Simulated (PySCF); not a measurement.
# ClH2Sb (SbH2Cl): levels of theory compared

Aim: a comparison of 4 runs (CCSDT/STO-3G, QCISD(T)/STO-3G, CISD/STO-3G, CCSD(T)/STO-3G) of ClH2Sb (SbH2Cl). 

The results are computed with PySCF 2.14.0.

## (1) The molecule

ClH2Sb: 4 atoms, total charge 0, spin state singlet. As SMILES, `[H][Sb]([H])[Cl]`. The shape comes from GFN2-xTB, which is rough for such elements, and wasn't checked as a minimum.

Bond lengths: Sb1–Cl4 2.339 Å, Sb1–H2 1.703 Å, Sb1–H3 1.703 Å. Angles: H2–Sb1–Cl4 92.2°, H3–Sb1–Cl4 92.3°, H2–Sb1–H3 87.7°.

## (2) The energy at CCSDT/STO-3G (run 1)

The input, job.py:

```python
# SbH2Cl
from pyscf import gto, scf, cc

mol = gto.M(
    atom='''
Sb     0.109396     0.215070     1.538577
H      2.743334     0.228543    -0.309688
H     -1.077201     2.529172    -0.355779
Cl    -1.775530    -2.972785    -0.873110
''',
    max_memory=1860,
    basis='sto-3g',
    verbose=3,
    charge=0,
    unit='bohr',
)

hf = scf.RHF(mol)
hf.conv_tol = 1e-10
hf.kernel()
if not hf.converged:
    hf = hf.newton().run(hf.mo_coeff, hf.mo_occ)

mycc = cc.CCSDT(hf, frozen=23)
mycc.kernel()
e_tot = mycc.e_tot
print('Final energy', e_tot)
```

Run with:

```bash
OMP_NUM_THREADS=1 python job.py
```

Output:

```text
converged SCF energy = -6707.1395948219
_make_eris_incore_RCCSDT

WARN: A large `blksize` is being used, which may cause large memory consumption
      for storing contraction intermediates. If memory is sufficient, consider using
      `pyscf.cc.rccsdt_highm.RCCSDT` instead.

RCCSDT converged
E(RCCSDT) = -6707.194619714366   E_corr = -0.05502489246711683
E_corr(same-spin) = -0.000824275015367642
E_corr(oppo-spin) = -0.0542006174517492
Final energy -6707.194619714366
```

It took 1.8 s on 1 thread of Intel Xeon Platinum 8375C at 2.90GHz (Ice Lake), shared host; peak memory 0.11 GiB.

## (3) A single-point energy at QCISD(T)/STO-3G (run 2)

The input, input.py:

```python
# SbH2Cl
from pyscf import gto, scf, cc

mol = gto.Mole()
mol.atom = '''
Sb     0.109396     0.215070     1.538577
H      2.743334     0.228543    -0.309688
H     -1.077201     2.529172    -0.355779
Cl    -1.775530    -2.972785    -0.873110
'''
mol.basis = 'sto-3g'
mol.charge = 0
mol.max_memory = 1860
mol.verbose = 3
mol.unit = 'bohr'
mol.build()

mf = scf.RHF(mol)
mf.conv_tol = 1e-10
mf.kernel()
if not mf.converged:
    mf = mf.newton().run(mf.mo_coeff, mf.mo_occ)

mycc = cc.QCISD(mf, frozen=23)
mycc.kernel()
e_t = mycc.qcisd_t()
e_tot = mycc.e_tot + e_t
print('E = %.10f Eh' % e_tot)
```

Run with:

```bash
OMP_NUM_THREADS=1 python input.py
```

Output:

```text
converged SCF energy = -6707.1395948219
E(QCISD) = -6707.194205438143  E_corr = -0.05461061624472702
QCISD(T) correction = -0.000324224665025258
E = -6707.1945296628 Eh
```

Run time: 0.91 s. Hardware: 1 thread of Intel Xeon Platinum 8375C at 2.90GHz (Ice Lake), shared host; peak memory 0.1 GiB.

Run 3 isn't shown in full; the table further down has it.

## (4) A single-point energy at CCSD(T)/STO-3G (run 4)

The input, start.xyz:

```xyz
4
ClH2Sb
Sb     0.057890     0.113810     0.814180
H      1.451710     0.120940    -0.163880
H     -0.570030     1.338380    -0.188270
Cl    -0.939570    -1.573130    -0.462030
```

The input, run.py:

```python
# SbH2Cl
from pyscf import gto, scf, cc

mol = gto.Mole()
mol.atom = 'start.xyz'
mol.max_memory = 1860
mol.spin = 0
mol.verbose = 4
mol.basis = 'sto-3g'
mol.build()

mf = scf.RHF(mol)
mf.conv_tol = 1e-10
mf.kernel()
if not mf.converged:
    mf = mf.newton().run(mf.mo_coeff, mf.mo_occ)

mycc = cc.CCSD(mf, frozen=23)
mycc.kernel()
e_t = mycc.ccsd_t()
etot = mycc.e_tot + e_t
print('E(%s) = %.9f' % ('CCSD(T)', etot))
```

Run with:

```bash
OMP_NUM_THREADS=1 python run.py
```

Output:

```text
PySCF version 2.14.0

[INPUT] num. atoms = 4
[INPUT] num. electrons = 70
[INPUT] charge = 0
[INPUT] spin (= nelec alpha-beta = 2S) = 0
[INPUT] symmetry False subgroup None
[INPUT] Mole.unit = angstrom
[INPUT] Symbol           X                Y                Z      unit          X                Y                Z       unit  Magmom
[INPUT]  1 Sb     0.057890000000   0.113810000000   0.814180000000 AA    0.109396245351   0.215069730237   1.538577216098 Bohr   0.0
[INPUT]  2 H      1.451710000000   0.120940000000  -0.163880000000 AA    2.743334312292   0.228543477505  -0.309688317294 Bohr   0.0
[INPUT]  3 H     -0.570030000000   1.338380000000  -0.188270000000 AA   -1.077200582786   2.529171650595  -0.355778737472 Bohr   0.0
[INPUT]  4 Cl    -0.939570000000  -1.573130000000  -0.462030000000 AA   -1.775529974858  -2.972784858337  -0.873110161333 Bohr   0.0

nuclear repulsion = 234.209016409802
number of shells = 18
number of NR pGTOs = 114
number of NR cGTOs = 38
basis = sto-3g
ecp = {}

******** <class 'pyscf.scf.hf.RHF'> ********
method = RHF
initial guess = minao
damping factor = 0
level_shift factor = 0
DIIS = <class 'pyscf.scf.diis.CDIIS'>
diis_start_cycle = 1
diis_space = 8
diis_damp = 0
SCF conv_tol = 1e-10
SCF conv_tol_grad = None
SCF max_cycles = 50
direct_scf = True
direct_scf_tol = 1e-13
Set gradient conv threshold to 1e-05
Initial guess from minao.
init E= -6688.04811960799
  HOMO = -0.525711276092168  LUMO = -0.225836272635037  gap/eV = 8.16001
cycle= 1 E= -6707.10680890469  delta_E= -19.1  |g|= 0.273  |ddm|=  2.4
  HOMO = -0.256981888721098  LUMO = 0.233909371452924  gap/eV = 13.35783
cycle= 2 E= -6707.13913661298  delta_E= -0.0323  |g|= 0.0245  |ddm|= 0.539
  HOMO = -0.283274200219243  LUMO = 0.212158886442084  gap/eV = 13.48142
cycle= 3 E= -6707.13956753595  delta_E= -0.000431  |g|= 0.00542  |ddm|= 0.0778
  HOMO = -0.282154455528369  LUMO = 0.212760163115207  gap/eV = 13.46731
cycle= 4 E= -6707.13959423183  delta_E= -2.67e-05  |g|= 0.000673  |ddm|= 0.0242
  HOMO = -0.282301810335518  LUMO = 0.21273779798879  gap/eV = 13.47071
cycle= 5 E= -6707.13959478151  delta_E= -5.5e-07  |g|= 0.000134  |ddm|= 0.00342
  HOMO = -0.28229678087994  LUMO = 0.212741708424497  gap/eV = 13.47068
cycle= 6 E= -6707.13959480935  delta_E= -2.78e-08  |g|= 2.86e-05  |ddm|= 0.000797
  HOMO = -0.282295336335715  LUMO = 0.212740314443847  gap/eV = 13.47061
cycle= 7 E= -6707.1395948106  delta_E= -1.25e-09  |g|= 4.04e-06  |ddm|= 0.000178
  HOMO = -0.28229545815227  LUMO = 0.212740322002928  gap/eV = 13.47061
cycle= 8 E= -6707.13959481063  delta_E= -3.09e-11  |g|= 9.78e-07  |ddm|= 2.07e-05
  HOMO = -0.282295363326184  LUMO = 0.212740329498432  gap/eV = 13.47061
Extra cycle  E= -6707.13959481062  delta_E= 5.46e-12  |g|= 4.27e-07  |ddm|= 3.21e-06
converged SCF energy = -6707.13959481062

******** <class 'pyscf.cc.ccsd.CCSD'> ********
CC2 = 0
CCSD nocc = 12, nmo = 15
frozen orbitals 23
max_cycle = 50
direct = 0
conv_tol = 1e-07
conv_tol_normt = 1e-05
diis_space = 6
diis_start_cycle = 0
diis_start_energy_diff = 1e+09
Init t2, MP2 energy = -6707.1761928876  E_corr(MP2) -0.0365980769778992
Init E_corr(CCSD) = -0.0365980769780395
cycle = 1  E_corr(CCSD) = -0.0477730713799908  dE = -0.0111749944  norm(t1,t2) = 0.0434253
cycle = 2  E_corr(CCSD) = -0.0519065412484952  dE = -0.00413346987  norm(t1,t2) = 0.0172863
cycle = 3  E_corr(CCSD) = -0.0545227953626129  dE = -0.00261625411  norm(t1,t2) = 0.00744047
cycle = 4  E_corr(CCSD) = -0.054588654049844  dE = -6.58586872e-05  norm(t1,t2) = 0.00131011
cycle = 5  E_corr(CCSD) = -0.0545709758821977  dE = 1.76781676e-05  norm(t1,t2) = 0.00042298
cycle = 6  E_corr(CCSD) = -0.0545718922080452  dE = -9.16325847e-07  norm(t1,t2) = 8.55378e-05
cycle = 7  E_corr(CCSD) = -0.0545710605888675  dE = 8.31619178e-07  norm(t1,t2) = 1.85797e-05
cycle = 8  E_corr(CCSD) = -0.0545711496010551  dE = -8.90121875e-08  norm(t1,t2) = 6.55306e-06
CCSD converged
E(CCSD) = -6707.194165960224  E_corr = -0.05457114960105505
CCSD(T) correction = -0.000342316288108827
E(CCSD(T)) = -6707.194508277
```

It took 0.97 s on 1 thread of Intel Xeon Platinum 8375C at 2.90GHz (Ice Lake), shared host; peak memory 0.11 GiB.

## (5) Overview of the runs

```csv
run,level,energy (Eh),dipole moment (D) of the reference,HOMO energy (eV),LUMO energy (eV),wall time
1,CCSDT/STO-3G,-6707.194620,3.00,-7.68,5.79,1.8 s
2,QCISD(T)/STO-3G,-6707.194530,3.00,-7.68,5.79,0.91 s
3,CISD/STO-3G,-6707.192482,3.00,-7.68,5.79,0.77 s
4,CCSD(T)/STO-3G,-6707.194508,3.00,-7.68,5.79,0.97 s
```

## (6) Results

```
                                           quantity           value
                                run 4: total energy  -6707.19451 Eh
        run 4: dipole moment (Hartree–Fock density)          3.00 D
         run 4: HOMO energy (Hartree–Fock orbitals)        -7.68 eV
         run 4: LUMO energy (Hartree–Fock orbitals)         5.79 eV
       run 4: HOMO–LUMO gap (Hartree–Fock orbitals)        13.47 eV
run 4: correlation energy (23 core orbitals frozen)       -54.9 mEh
                              run 4: (T) correction       -0.34 mEh
                               run 4: T1 diagnostic           0.005
```

All runs together took 4.4 s, the longest 1.8 s.
